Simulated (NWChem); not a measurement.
**A workflow on the pair AlH2SF···CH4**

Aim: a single-point energy (singlet CH6AlFS, PBE-D3(0)/def2-TZVP), then the energy (singlet AlH2SF, PBE-D3(0)/def2-TZVP), then a single-point energy (singlet CH4, PBE-D3(0)/def2-TZVP), then a single-point energy (singlet AlH2SF, PBE-D3(0)/def2-TZVP), then a single-point energy (singlet CH4, PBE-D3(0)/def2-TZVP) of CH6AlFS and its partners. 

Program for the calculation: NWChem 7.3.0.

**1. Starting point**

CH6AlFS has 10 atoms, charge 0, and is taken as a singlet. The two molecules were placed rigidly side by side, at 0.9 times their contact distance; the pair isn't optimised.

Bond lengths: F1–Al2 1.645 Å, Al2–S3 2.169 Å, Al2–H4 1.569 Å, S3–H5 1.345 Å, C6–H7 1.090 Å, C6–H8 1.090 Å, C6–H9 1.090 Å, C6–H10 1.090 Å. Angles: F1–Al2–S3 116.3°, F1–Al2–H4 119.8°, S3–Al2–H4 123.9°, Al2–S3–H5 91.6°, H7–C6–H8 109.5°, H7–C6–H9 109.5°, H7–C6–H10 109.5°, H8–C6–H9 109.5°, H8–C6–H10 109.5°, H9–C6–H10 109.5°.

**2. The energy at PBE-D3(0)/def2-TZVP (run 1)**

File ch6alfs.nw:

```
start ch6alfs
title "CH6AlFS energy"
memory stack 880 mb heap 220 mb global 1100 mb
geometry units bohr noautosym nocenter noautoz
  F     -2.29314486    -2.87438682     1.67391940
  Al    -0.98998972    -0.55625978     0.06254993
  S      2.88394883     0.37291855     1.02385361
  H     -2.55317117     0.84119269    -2.03504606
  H      2.95235692     2.21653536    -0.72527689
  C      2.97284155    -1.01860018    -5.05562210
  H      1.01623802    -0.37883340    -5.10501954
  H      3.61223038    -1.42007249    -6.97131306
  H      3.10763571    -2.72749841    -3.91466215
  H      4.15501642     0.45202249    -4.23126687
end
basis spherical bse
  * library def2-TZVP
end
dft
  xc xpbe96 cpbe96
  mult 1
  disp vdw 3
  grid fine
  convergence energy 1e-08
  iterations 100
  mulliken
  print low
end
task dft
```

Command:

```
$ nwchem ch6alfs.nw > ch6alfs.out
```

The program printed:

```text
[...]
 d= 0,ls=0.0,diis     1   -781.7988733242 -9.85D+02  7.34D-03  1.62D+00     8.6
[...]
 d= 0,ls=0.0,diis    11   -781.9017003912 -9.74D-09  2.35D-07  2.89D-09    79.1
         Total DFT energy =     -781.901700391237
      One electron energy =    -1486.932886206297
           Coulomb energy =      563.769655058691
    Exchange-Corr. energy =      -62.054517484565
 Nuclear repulsion energy =      203.319202592028
    Dispersion correction =       -0.003154351094
[...]
      Total Density - Mulliken Population Analysis
     ---------------------------------------------
    Atom       Charge   Shell Charges
 -----------   ------   -------------------------------------------------------
    1 F    9     9.29   0.77  1.20  0.61  0.97  0.33  2.28  2.11  1.01  0.00  0.01  0.00
    2 Al  13    12.53   2.00  0.63  1.34  0.79  0.20  2.95  2.19  0.89  0.87  0.20  0.22  0.16  0.08
    3 S   16    16.28   2.01  0.47  1.49  1.11  0.75  4.19  1.66  0.95  2.39  1.20  0.02  0.04  0.00
    4 H    1     1.07   0.24  0.52  0.31  0.00
    5 H    1     0.83   0.24  0.46  0.11  0.03
    6 C    6     6.54   0.85  1.12  0.52  0.65  0.14  1.36  1.32  0.56  0.01  0.01  0.00
    7 H    1     0.86   0.27  0.47  0.09  0.02
    8 H    1     0.87   0.27  0.46  0.11  0.02
    9 H    1     0.85   0.27  0.46  0.10  0.02
   10 H    1     0.88   0.27  0.47  0.12  0.02
[...]
```

Wall time 80 s (1 thread of Intel Xeon Platinum 8375C at 2.90GHz (Ice Lake), shared host); peak memory 0.14 GiB.

**3. AlH2SF: a single-point energy at PBE-D3(0)/def2-TZVP (run 2)**

File alfh2s.nw:

```
start alfh2s
memory stack 880 mb heap 220 mb global 1100 mb
charge 0

geometry units angstroms noautosym nocenter noautoz
  F    -1.213480   -1.521060    0.885800
  Al   -0.523880   -0.294360    0.033100
  S     1.526120    0.197340    0.541800
  H    -1.351080    0.445140   -1.076900
  H     1.562320    1.172940   -0.383800
end

basis "ao basis" spherical bse
  * library def2-TZVP
end

dft
  xc xpbe96 cpbe96
  disp vdw 3
  grid fine
  convergence energy 1e-08
  iterations 100
  mulliken
  print low
end

task dft energy
```

Command:

```
$ nwchem alfh2s.nw > alfh2s.out
```

The program printed:

```text
[...]
 d= 0,ls=0.0,diis     1   -741.3482980094 -8.72D+02  1.02D-02  1.47D+00     3.0
[...]
 d= 0,ls=0.0,diis    11   -741.4410793473 -7.06D-09  2.75D-07  1.89D-09    26.4
         Total DFT energy =     -741.441079347300
      One electron energy =    -1288.894802907950
           Coulomb energy =      471.896333480689
    Exchange-Corr. energy =      -55.205007761957
 Nuclear repulsion energy =      130.763171485156
    Dispersion correction =       -0.000773643238
[...]
      Total Density - Mulliken Population Analysis
     ---------------------------------------------
    Atom       Charge   Shell Charges
 -----------   ------   -------------------------------------------------------
    1 F    9     9.30   0.77  1.20  0.61  0.97  0.33  2.28  2.11  1.01  0.00  0.01  0.00
    2 Al  13    12.52   2.00  0.63  1.34  0.80  0.20  2.95  2.19  0.90  0.86  0.20  0.21  0.16  0.08
    3 S   16    16.29   2.01  0.47  1.49  1.11  0.74  4.19  1.66  0.95  2.38  1.22  0.02  0.04  0.00
    4 H    1     1.07   0.24  0.52  0.31  0.00
    5 H    1     0.83   0.24  0.46  0.11  0.03
[...]
```

Wall time 27 s (1 thread of Intel Xeon Platinum 8375C at 2.90GHz (Ice Lake), shared host); peak memory 0.13 GiB.

**4. CH4: the energy at PBE-D3(0)/def2-TZVP (run 3)**

File ch4.nw:

```
start ch4
title "CH4 energy"
memory total 2200 mb
charge 0

geometry units angstroms noautosym nocenter noautoz
  C      1.573160    -0.539020    -2.675320
  H      0.537770    -0.200470    -2.701460
  H      1.911510    -0.751470    -3.689060
  H      1.644490    -1.443330    -2.071550
  H      2.198740     0.239200    -2.239090
end

basis "ao basis" spherical bse
  * library def2-TZVP
end

dft
  xc xpbe96 cpbe96
  disp vdw 3
  grid fine
  convergence energy 1e-08
  maxiter 100
  mulliken
  print low
end

task dft energy
```

Command:

```
$ nwchem ch4.nw > ch4.out
```

The program printed:

```text
[...]
 d= 0,ls=0.0,diis     1    -40.4528905284 -5.39D+01  3.60D-03  1.48D-01     0.6
[...]
 d= 0,ls=0.0,diis     7    -40.4629642441 -1.91D-11  8.24D-09  1.32D-12     3.2
         Total DFT energy =      -40.462964244066
      One electron energy =      -79.861237354100
           Coulomb energy =       32.791203763739
    Exchange-Corr. energy =       -6.832644644672
 Nuclear repulsion energy =       13.439785036671
    Dispersion correction =       -0.000071045703
[...]
      Total Density - Mulliken Population Analysis
     ---------------------------------------------
    Atom       Charge   Shell Charges
 -----------   ------   -------------------------------------------------------
    1 C    6     6.51   0.85  1.12  0.52  0.65  0.13  1.36  1.33  0.54  0.01  0.00  0.00
    2 H    1     0.87   0.27  0.46  0.11  0.02
    3 H    1     0.87   0.27  0.46  0.11  0.02
    4 H    1     0.87   0.27  0.46  0.11  0.02
    5 H    1     0.87   0.27  0.46  0.11  0.02
[...]
```

It took 3.9 s on 1 thread of Intel Xeon Platinum 8375C at 2.90GHz (Ice Lake), shared host; peak memory 0.12 GiB.

**5. AlH2SF among ghost functions: a single-point energy at PBE-D3(0)/def2-TZVP (with ghost functions) (run 4)**

File alfh2s.nw:

```
start alfh2s
memory stack 880 mb heap 220 mb global 1100 mb

geometry units au noautosym nocenter noautoz
 F  -2.29314486 -2.87438682  1.67391940
 Al -0.98998972 -0.55625978  0.06254993
 S   2.88394883  0.37291855  1.02385361
 H  -2.55317117  0.84119269 -2.03504606
 H   2.95235692  2.21653536 -0.72527689
 bqC      2.972842    -1.018600    -5.055622
 bqH      1.016238    -0.378833    -5.105020
 bqH      3.612230    -1.420072    -6.971313
 bqH      3.107636    -2.727498    -3.914662
 bqH      4.155016     0.452022    -4.231267
end

basis spherical bse
 F library def2-TZVP
 Al library def2-TZVP
 S library def2-TZVP
 H library def2-TZVP
 bqC library C def2-TZVP
 bqH library H def2-TZVP
end

dft
 xc xpbe96 cpbe96
 disp vdw 3
 grid fine
 convergence energy 1e-08
 iterations 100
 mulliken
 print low
end

task dft energy
```

Command:

```
$ nwchem alfh2s.nw > alfh2s.out
```

The program printed:

```text
[...]
 d= 0,ls=0.0,diis     1   -741.3485819856 -8.72D+02  7.17D-03  1.47D+00     8.1
[...]
 d= 0,ls=0.0,diis    11   -741.4414059953 -6.96D-09  1.98D-07  1.96D-09    73.7
         Total DFT energy =     -741.441405995302
      One electron energy =    -1288.880000637167
           Coulomb energy =      471.880219486677
    Exchange-Corr. energy =      -55.204013296829
 Nuclear repulsion energy =      130.763162095189
    Dispersion correction =       -0.000773643172
[...]
      Total Density - Mulliken Population Analysis
     ---------------------------------------------
    Atom       Charge   Shell Charges
 -----------   ------   -------------------------------------------------------
    1 F    9     9.29   0.77  1.20  0.61  0.97  0.33  2.28  2.11  1.01  0.00  0.01  0.00
    2 Al  13    12.51   2.00  0.63  1.34  0.80  0.20  2.95  2.19  0.89  0.87  0.19  0.21  0.15  0.08
    3 S   16    16.28   2.01  0.47  1.49  1.11  0.75  4.19  1.66  0.95  2.39  1.20  0.02  0.04  0.00
    4 H    1     1.07   0.24  0.52  0.31  0.00
    5 H    1     0.83   0.24  0.46  0.11  0.03
    6 X    0    -0.00   0.00 -0.00 -0.00  0.00 -0.01  0.00 -0.00  0.01 -0.00  0.00 -0.00
    7 X    0     0.00   0.00 -0.00  0.00 -0.00
    8 X    0     0.00  -0.00 -0.00  0.00 -0.00
    9 X    0     0.00   0.00 -0.00  0.00 -0.00
   10 X    0     0.01   0.00 -0.00  0.01  0.00
[...]
```

Wall time 74 s (1 thread of Intel Xeon Platinum 8375C at 2.90GHz (Ice Lake), shared host); peak memory 0.14 GiB.

**6. CH4 among ghost functions: the energy at PBE-D3(0)/def2-TZVP (with ghost functions) (run 5)**

File struct.nw:

```
start struct
title "CH4 PBE"
memory 2200 mb

geometry units atomic noautosym nocenter noautoz
  C   2.97284155 -1.01860018 -5.05562210
  H   1.01623802 -0.37883340 -5.10501954
  H   3.61223038 -1.42007249 -6.97131306
  H   3.10763571 -2.72749841 -3.91466215
  H   4.15501642  0.45202249 -4.23126687
  bqF     -2.293145    -2.874387     1.673919
  bqAl    -0.989990    -0.556260     0.062550
  bqS      2.883949     0.372919     1.023854
  bqH     -2.553171     0.841193    -2.035046
  bqH      2.952357     2.216535    -0.725277
end

basis spherical bse
  C library def2-TZVP
  H library def2-TZVP
  bqF library F def2-TZVP
  bqAl library Al def2-TZVP
  bqS library S def2-TZVP
  bqH library H def2-TZVP
end

dft
  xc xpbe96 cpbe96
  disp vdw 3
  grid fine
  convergence energy 1e-08
  maxiter 100
  mulliken
  noprint "final vectors analysis"
end

task dft energy
```

Command:

```
$ nwchem struct.nw > struct.out
```

The program printed:

```text
[...]
          Wavefunction type:  closed shell.
          No. of atoms     :    10
          No. of electrons :    10
[...]
          Charge           :     0
          Spin multiplicity:     1
[...]
          AO basis - number of functions:   172
[...]
              XC Information
              --------------
          PerdewBurkeErnzerhof Exchange Functional  1.000
            Perdew 1991 LDA Correlation Functional  1.000 local
           PerdewBurkeErnz. Correlation Functional  1.000 non-local
[...]
 d= 0,ls=0.0,diis     1    -40.4529204092 -5.39D+01  1.19D-03  1.49D-01     5.6
[...]
 d= 0,ls=0.0,diis     7    -40.4630071842 -1.78D-11  4.23D-09  1.77D-12    37.6
         Total DFT energy =      -40.463007184172
      One electron energy =      -79.860867254284
           Coulomb energy =       32.790678124858
    Exchange-Corr. energy =       -6.832531074537
 Nuclear repulsion energy =       13.439784065535
    Dispersion correction =       -0.000071045744
[...]
      Total Density - Mulliken Population Analysis
     ---------------------------------------------
    Atom       Charge   Shell Charges
 -----------   ------   -------------------------------------------------------
    1 C    6     6.52   0.85  1.12  0.52  0.65  0.13  1.36  1.32  0.55  0.01  0.00  0.00
    2 H    1     0.87   0.27  0.46  0.11  0.02
    3 H    1     0.87   0.27  0.46  0.11  0.02
    4 H    1     0.87   0.27  0.46  0.11  0.02
    5 H    1     0.87   0.27  0.46  0.11  0.02
    6 X    0     0.00   0.00 -0.00  0.00 -0.00  0.00 -0.00 -0.00  0.00 -0.00  0.00  0.00
    7 X    0     0.00  -0.00 -0.00  0.00 -0.00  0.00  0.00 -0.00  0.00 -0.00  0.00 -0.00 -0.00 -0.00
    8 X    0    -0.00   0.00  0.00 -0.00  0.00 -0.00 -0.00  0.00 -0.00 -0.00 -0.00  0.00 -0.00  0.00
    9 X    0     0.00   0.00 -0.00  0.00  0.00
   10 X    0     0.00   0.00 -0.00  0.00  0.00
[...]
```

It took 38 s on 1 thread of Intel Xeon Platinum 8375C at 2.90GHz (Ice Lake), shared host; peak memory 0.14 GiB.

**7. What came out**

| quantity | value |
| --- | --- |
| run 1, PBE-D3(0)/def2-TZVP: total energy | -781.90170 Eh |
| run 1, PBE-D3(0)/def2-TZVP: dispersion energy | -8.28 kJ/mol |
| AlH2SF: total energy | -741.44108 Eh |
| AlH2SF: dispersion energy | -2.03 kJ/mol |
| CH4: total energy | -40.46296 Eh |
| CH4: dispersion energy | -0.19 kJ/mol |
| AlH2SF among ghost functions: total energy | -741.44141 Eh |
| AlH2SF among ghost functions: dispersion energy | -2.03 kJ/mol |
| CH4 among ghost functions: total energy | -40.46301 Eh |
| CH4 among ghost functions: dipole moment | 0.01 D |
| CH4 among ghost functions: dispersion energy | -0.19 kJ/mol |
| interaction energy of the rigid parts AlH2SF and CH4 (parts in their own basis; closest atoms 2.17 Å apart) | 0.064 eV |
| interaction energy of the rigid parts AlH2SF and CH4 (parts in the whole basis, counterpoise; closest atoms 2.17 Å apart) | 0.074 eV |

In words: The interaction energy of the rigid parts AlH2SF and CH4 (parts in their own basis; closest atoms 2.17 Å apart) is 0.06 eV (6.2 kJ/mol): the parts repel at this shape. Without counterpoise this holds the superposition error of the basis. The interaction energy of the rigid parts AlH2SF and CH4 (parts in the whole basis, counterpoise; closest atoms 2.17 Å apart) is 0.07 eV (7.1 kJ/mol): the parts repel at this shape. The basis-set superposition error is 1.0 kJ/mol.
